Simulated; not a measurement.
**BH5NO2 with multiplicity 2: reaction (atom abstraction by a radical)**

Wanted: the energy profile along the reaction (atom abstraction by a radical), from relaxed end points and a band of images. Meant to form: H2–N7; to break: B1–H2. The start is a guess near the saddle point, from which both ends are pulled out.

Method: UKS PBE/cc-pVDZ.

## 1. The starting structure

Bond lengths: B1–O3 1.410 Å, O3–H4 1.010 Å, B1–O5 1.410 Å, O5–H6 1.010 Å, N7–H8 1.060 Å, N7–H9 1.060 Å. Angles: B1–O3–H4 109.5°, O3–B1–O5 120.0°, B1–O5–H6 109.5°, H8–N7–H9 120.0°.

Coordinates:

```xyz
9

B     0.0000    0.0000    0.0000
H     0.0000    0.0000    1.4400
O     1.2211    0.0000   -0.7050
H     1.5209   -0.9519   -0.8599
O    -1.2211    0.0000   -0.7050
H    -1.7308   -0.8467   -0.4965
N     0.0000    0.0000    2.8000
H    -0.4960   -0.7725    3.3300
H     0.4960    0.7725    3.3300
```

## 2. Pulling towards end A

Springs on the bonds that form and break draw the guess towards this end; the thresholds are loose.

input.yaml

```yaml
crystal:
  periodic: [false, false, false]
  atoms:
    - { symbol: B, position_ang: [0.0, 0.0, 0.0] }
    - { symbol: H, position_ang: [0.0, 0.0, 1.44] }
    - { symbol: O, position_ang: [1.2211, 0.0, -0.705] }
    - { symbol: H, position_ang: [1.5209, -0.9519, -0.8599] }
    - { symbol: O, position_ang: [-1.2211, 0.0, -0.705] }
    - { symbol: H, position_ang: [-1.7308, -0.8467, -0.4965] }
    - { symbol: "N", position_ang: [0.0, 0.0, 2.8] }
    - { symbol: H, position_ang: [-0.496, -0.7725, 3.33] }
    - { symbol: H, position_ang: [0.496, 0.7725, 3.33] }
magnetization:
  spin_polarized: true
  initial_magnetization: 1
basis:
  gaussian: { orbitals: cc-pVDZ }
hamiltonian:
  xc: pbe
relax:
  f_tol: 0.15
  max_steps: 25
  restrain:
    - { distance: [1, 6], at: 2.26, k: 30.0 }
    - { distance: [0, 1], at: 1.19, k: 30.0 }
output:
  orbitals: {}
```

Started as:

```
$ dft run input.yaml --threads 2 --pin off --max-ram 3072MiB --backend cpu --events-out ev --progress --plain --runs-dir out
```

The program printed (excerpt; [...] marks lines left out):

```text
Warning: RAYON_NUM_THREADS=2 ignored (pool sized by the plan → 2); use --threads N
[...]
Functional definition: PBE
[...]
912 factors; their error is unknown
[...]
mean field -6333.12495742 eV, -232.7380494388 hartree, gradient 6.8e-6 eV, S^2 0.752890; 4 other end points of the search recorded, 0 dependent functions left out
[...]
reference -6333.12499240 eV, -232.7380507244 hartree; 17, 16 occupied and 64, 65 virtual orbitals, 912 factors
relax step   1: F+E_penalty+E_count = -6333.12495742 eV  Δ(F+E_penalty+E_count) = +0.000e0 eV  max|allowed force component| = 1.968e0 eV/Å  E_restraint = 13.08750000 eV  max|allowed force component, restraints' pulls added| = 3.253e1 eV/Å  Δτ_max = 0.0000 Å  (95 SCF iters, accepted)
[...]
relax step  13: F+E_penalty+E_count = -6335.04790441 eV  Δ(F+E_penalty+E_count) = -2.315e-2 eV  max|allowed force component| = 3.716e-1 eV/Å  E_restraint = 0.00396358 eV  max|allowed force component, restraints' pulls added| = 3.495e-1 eV/Å  Δτ_max = 0.1057 Å  (31 SCF iters, accepted)
  distance H 1 - N 6 = 2.2674 Å
  distance B 0 - H 1 = 1.2045 Å
[...]
912 factors; their error is unknown
mean field -6335.07639497 eV, -232.8097634460 hartree, gradient 2.0e-5 eV, S^2 0.752617; 0 other end points of the search recorded, 0 dependent functions left out
[...]
reference -6335.07642765 eV, -232.8097646472 hartree; 17, 16 occupied and 64, 65 virtual orbitals, 912 factors
```

## 3. The output, continued: pulled along the bonds that form and break, towards end A

Output, continued:

```text
relax step  14: F+E_penalty+E_count = -6335.07639497 eV  Δ(F+E_penalty+E_count) = -2.849e-2 eV  max|allowed force component| = 3.200e-1 eV/Å  E_restraint = 0.01506041 eV  max|allowed force component, restraints' pulls added| = 5.690e-1 eV/Å  Δτ_max = 0.1950 Å  (31 SCF iters, accepted)
  distance H 1 - N 6 = 2.2831 Å
  distance B 0 - H 1 = 1.2117 Å
these checks for a lower state are left out or cut short: starts, cluster_reference, orbital_swaps, neighbouring_geometries, increment
912 factors; their error is unknown
mean field -6335.09333732 eV, -232.8103860660 hartree, gradient 1.2e-5 eV, S^2 0.752623; 0 other end points of the search recorded, 0 dependent functions left out
the calculation of the forces begins
reference -6335.09336999 eV, -232.8103872665 hartree; 17, 16 occupied and 64, 65 virtual orbitals, 912 factors
relax step  15: F+E_penalty+E_count = -6335.09333732 eV  Δ(F+E_penalty+E_count) = -1.694e-2 eV  max|allowed force component| = 3.175e-1 eV/Å  E_restraint = 0.00911208 eV  max|allowed force component, restraints' pulls added| = 3.663e-1 eV/Å  Δτ_max = 0.0909 Å  (32 SCF iters, accepted)
  distance H 1 - N 6 = 2.2764 Å
  distance B 0 - H 1 = 1.2084 Å
these checks for a lower state are left out or cut short: starts, cluster_reference, orbital_swaps, neighbouring_geometries, increment
912 factors; their error is unknown
mean field evaluation 160: about -6335.1039 eV, gradient 2.2e-4 eV
mean field -6335.10392913 eV, -232.8107753079 hartree, gradient 1.1e-5 eV, S^2 0.752628; 0 other end points of the search recorded, 0 dependent functions left out
the calculation of the forces begins
reference -6335.10396185 eV, -232.8107765102 hartree; 17, 16 occupied and 64, 65 virtual orbitals, 912 factors
relax step  16: F+E_penalty+E_count = -6335.10392913 eV  Δ(F+E_penalty+E_count) = -1.059e-2 eV  max|allowed force component| = 3.483e-1 eV/Å  E_restraint = 0.00625743 eV  max|allowed force component, restraints' pulls added| = 2.844e-1 eV/Å  Δτ_max = 0.0562 Å  (32 SCF iters, accepted)
  distance H 1 - N 6 = 2.2725 Å
  distance B 0 - H 1 = 1.2062 Å
these checks for a lower state are left out or cut short: starts, cluster_reference, orbital_swaps, neighbouring_geometries, increment
912 factors; their error is unknown
mean field -6335.13728006 eV, -232.8120009319 hartree, gradient 2.6e-5 eV, S^2 0.752815; 0 other end points of the search recorded, 0 dependent functions left out
the calculation of the forces begins
reference -6335.13731284 eV, -232.8120021364 hartree; 17, 16 occupied and 64, 65 virtual orbitals, 912 factors
relax step  17: F+E_penalty+E_count = -6335.13728006 eV  Δ(F+E_penalty+E_count) = -3.335e-2 eV  max|allowed force component| = 6.666e-1 eV/Å  E_restraint = 0.01666353 eV  max|allowed force component, restraints' pulls added| = 9.787e-1 eV/Å  Δτ_max = 0.1961 Å  (36 SCF iters, accepted)
  distance H 1 - N 6 = 2.2765 Å
  distance B 0 - H 1 = 1.2189 Å
these checks for a lower state are left out or cut short: starts, cluster_reference, orbital_swaps, neighbouring_geometries, increment
912 factors; their error is unknown
mean field -6335.18617381 eV, -232.8137977442 hartree, gradient 1.8e-5 eV, S^2 0.752832; 0 other end points of the search recorded, 0 dependent functions left out
the calculation of the forces begins
reference -6335.18620625 eV, -232.8137989363 hartree; 17, 16 occupied and 64, 65 virtual orbitals, 912 factors
relax step  18: F+E_penalty+E_count = -6335.18617381 eV  Δ(F+E_penalty+E_count) = -4.889e-2 eV  max|allowed force component| = 5.980e-1 eV/Å  E_restraint = 0.01043029 eV  max|allowed force component, restraints' pulls added| = 5.916e-1 eV/Å  Δτ_max = 0.1927 Å  (31 SCF iters, accepted)
  distance H 1 - N 6 = 2.2634 Å
  distance B 0 - H 1 = 1.2161 Å
these checks for a lower state are left out or cut short: starts, cluster_reference, orbital_swaps, neighbouring_geometries, increment
912 factors; their error is unknown
mean field -6335.29324977 eV, -232.8177327129 hartree, gradient 8.5e-6 eV, S^2 0.753085; 0 other end points of the search recorded, 0 dependent functions left out
the calculation of the forces begins
reference -6335.29328218 eV, -232.8177339041 hartree; 17, 16 occupied and 64, 65 virtual orbitals, 912 factors
relax step  19: F+E_penalty+E_count = -6335.29324977 eV  Δ(F+E_penalty+E_count) = -1.071e-1 eV  max|allowed force component| = 7.118e-1 eV/Å  E_restraint = 0.02545847 eV  max|allowed force component, restraints' pulls added| = 8.399e-1 eV/Å  Δτ_max = 0.1921 Å  (38 SCF iters, accepted)
  distance H 1 - N 6 = 2.2528 Å
  distance B 0 - H 1 = 1.2306 Å
these checks for a lower state are left out or cut short: starts, cluster_reference, orbital_swaps, neighbouring_geometries, increment
912 factors; their error is unknown
mean field evaluation 192: about -6335.5381 eV, gradient 8.7e-4 eV
mean field -6335.53812516 eV, -232.8267317175 hartree, gradient 1.8e-5 eV, S^2 0.752943; 0 other end points of the search recorded, 0 dependent functions left out
the calculation of the forces begins
reference -6335.53815748 eV, -232.8267329053 hartree; 17, 16 occupied and 64, 65 virtual orbitals, 912 factors
relax step  20: F+E_penalty+E_count = -6335.53812516 eV  Δ(F+E_penalty+E_count) = -2.449e-1 eV  max|allowed force component| = 1.198e0 eV/Å  E_restraint = 0.10063101 eV  max|allowed force component, restraints' pulls added| = 1.435e0 eV/Å  Δτ_max = 0.1949 Å  (39 SCF iters, accepted)
  distance H 1 - N 6 = 2.2305 Å
  distance B 0 - H 1 = 1.2664 Å
these checks for a lower state are left out or cut short: starts, cluster_reference, orbital_swaps, neighbouring_geometries, increment
912 factors; their error is unknown
mean field -6335.66221578 eV, -232.8312919639 hartree, gradient 1.3e-5 eV, S^2 0.752672; 0 other end points of the search recorded, 0 dependent functions left out
the calculation of the forces begins
reference -6335.66224799 eV, -232.8312931476 hartree; 17, 16 occupied and 64, 65 virtual orbitals, 912 factors
relax step  21: F+E_penalty+E_count = -6335.66221578 eV  Δ(F+E_penalty+E_count) = -1.241e-1 eV  max|allowed force component| = 1.345e0 eV/Å  E_restraint = 0.08317198 eV  max|allowed force component, restraints' pulls added| = 1.653e0 eV/Å  Δτ_max = 0.1275 Å  (39 SCF iters, accepted)
  distance H 1 - N 6 = 2.2184 Å
  distance B 0 - H 1 = 1.2518 Å
these checks for a lower state are left out or cut short: starts, cluster_reference, orbital_swaps, neighbouring_geometries, increment
912 factors; their error is unknown
mean field -6335.71585778 eV, -232.8332632711 hartree, gradient 1.6e-5 eV, S^2 0.752623; 0 other end points of the search recorded, 0 dependent functions left out
the calculation of the forces begins
reference -6335.71589006 eV, -232.8332644573 hartree; 17, 16 occupied and 64, 65 virtual orbitals, 912 factors
relax step  22: F+E_penalty+E_count = -6335.71585778 eV  Δ(F+E_penalty+E_count) = -5.364e-2 eV  max|allowed force component| = 1.744e0 eV/Å  E_restraint = 0.05811850 eV  max|allowed force component, restraints' pulls added| = 4.186e-1 eV/Å  Δτ_max = 0.1991 Å  (39 SCF iters, accepted)
  distance H 1 - N 6 = 2.2338 Å
  distance B 0 - H 1 = 1.2465 Å
these checks for a lower state are left out or cut short: starts, cluster_reference, orbital_swaps, neighbouring_geometries, increment
912 factors; their error is unknown
mean field -6335.69587007 eV, -232.8325287362 hartree, gradient 1.5e-5 eV, S^2 0.752591; 0 other end points of the search recorded, 0 dependent functions left out
the calculation of the forces begins
reference -6335.69590200 eV, -232.8325299095 hartree; 17, 16 occupied and 64, 65 virtual orbitals, 912 factors
relax step  23: F+E_penalty+E_count = -6335.69587007 eV  Δ(F+E_penalty+E_count) = +1.999e-2 eV  max|allowed force component| = 1.881e0 eV/Å  E_restraint = 0.06019611 eV  max|allowed force component, restraints' pulls added| = 1.881e0 eV/Å  Δτ_max = 0.0491 Å  (34 SCF iters, rejected (line search))
  distance H 1 - N 6 = 2.2362 Å
  distance B 0 - H 1 = 1.2487 Å
these checks for a lower state are left out or cut short: starts, cluster_reference, orbital_swaps, neighbouring_geometries, increment
912 factors; their error is unknown
mean field evaluation 224: about -6335.7374 eV, gradient 1.6e-5 eV
mean field -6335.73736016 eV, -232.8340534689 hartree, gradient 1.6e-5 eV, S^2 0.752612; 0 other end points of the search recorded, 0 dependent functions left out
the calculation of the forces begins
reference -6335.73739244 eV, -232.8340546550 hartree; 17, 16 occupied and 64, 65 virtual orbitals, 912 factors
relax step  24: F+E_penalty+E_count = -6335.73736016 eV  Δ(F+E_penalty+E_count) = -2.150e-2 eV  max|allowed force component| = 1.633e0 eV/Å  E_restraint = 0.06782470 eV  max|allowed force component, restraints' pulls added| = 1.400e-1 eV/Å  Δτ_max = 0.0239 Å  (35 SCF iters, accepted)
  distance H 1 - N 6 = 2.2342 Å
  distance B 0 - H 1 = 1.2521 Å
912 factors; their error is unknown
mean field -6335.73736016 eV, -232.8340534689 hartree, gradient 1.7e-5 eV, S^2 0.752612; 3 other end points of the search recorded, 0 dependent functions left out
the calculation of the forces begins
reference -6335.73739244 eV, -232.8340546550 hartree; 17, 16 occupied and 64, 65 virtual orbitals, 912 factors
Total energy: -6335.73739244 eV, -232.8340546550 hartree
Atom 0 at     0.007511    -0.080449     0.662698 Å, force     0.616086    -1.633384    -0.017160 eV/Å
Atom 1 at    -0.465386     1.078085     0.618528 Å, force    -0.399100     1.118403     0.461225 eV/Å
Atom 2 at     1.348763     0.059410     0.177362 Å, force    -0.055370     0.014460    -0.082705 eV/Å
Atom 3 at     1.388577    -0.325054    -0.721093 Å, force     0.011055     0.022298     0.025792 eV/Å
Atom 4 at    -0.880529    -0.758689    -0.258020 Å, force     0.006665     0.036868     0.047354 eV/Å
Atom 5 at    -1.735626    -0.956659     0.167540 Å, force     0.006604    -0.062914     0.007802 eV/Å
Atom 6 at     0.010632    -0.476526     2.150977 Å, force    -0.170360     0.485196    -0.507318 eV/Å
Atom 7 at    -0.772983    -0.157735     2.736267 Å, force     0.007434     0.018332    -0.018313 eV/Å
Atom 8 at     0.889141    -0.180983     2.599341 Å, force    -0.023013     0.000742     0.083324 eV/Å
Dipole moment:    -0.282077    -0.001213     0.315512 e Å
```

Run time: 52 s. Hardware: 2 threads of Arm Neoverse V1, shared host; peak memory 0.14 GiB.

Relaxation path:

```csv
step,energy from step 1 (eV),largest force component (eV/Å)
1,0.0000,1.9681
2,0.1816,1.7572
3,0.1141,3.2206
4,-0.6413,1.7952
5,-1.1154,1.2969
6,-1.1380,2.4108
7,-1.4833,1.2113
8,-1.7818,0.6543
9,-1.8411,0.4823
10,-1.8552,1.0435
11,-1.8977,0.5233
12,-1.8998,0.6041
13,-1.9229,0.3716
14,-1.9514,0.3200
15,-1.9684,0.3175
16,-1.9790,0.3483
17,-2.0123,0.6666
18,-2.0612,0.5980
19,-2.1683,0.7118
20,-2.4132,1.1982
21,-2.5373,1.3454
22,-2.5909,1.7435
23x,-2.5709,1.8805
24,-2.6124,1.6334
```

Step 1 is the start. 1 step was tried and not accepted (23; marked x where the table lists them). Energies and forces in the table leave out the springs, which the log lists apart; the run stops on the force with the springs' pull added.

After: Bond lengths: B1–H2 1.252 Å, B1–O3 1.433 Å, O3–H4 0.978 Å, B1–O5 1.448 Å, O5–H6 0.975 Å, B1–N7 1.540 Å, N7–H8 1.029 Å, N7–H9 1.030 Å. Angles: H2–B1–O3 104.5°, H2–B1–O5 100.3°, H2–B1–N7 105.8°, O3–B1–O5 113.9°, O3–B1–N7 110.5°, O5–B1–N7 119.7°, B1–O3–H4 108.1°, B1–O5–H6 110.8°, B1–N7–H8 117.9°, B1–N7–H9 110.4°, H8–N7–H9 108.3°.

Pairs that crossed the distance rule for bonds on the way: came closer B1–H2, B1–N7.

(Continued in part 2 of 4.)
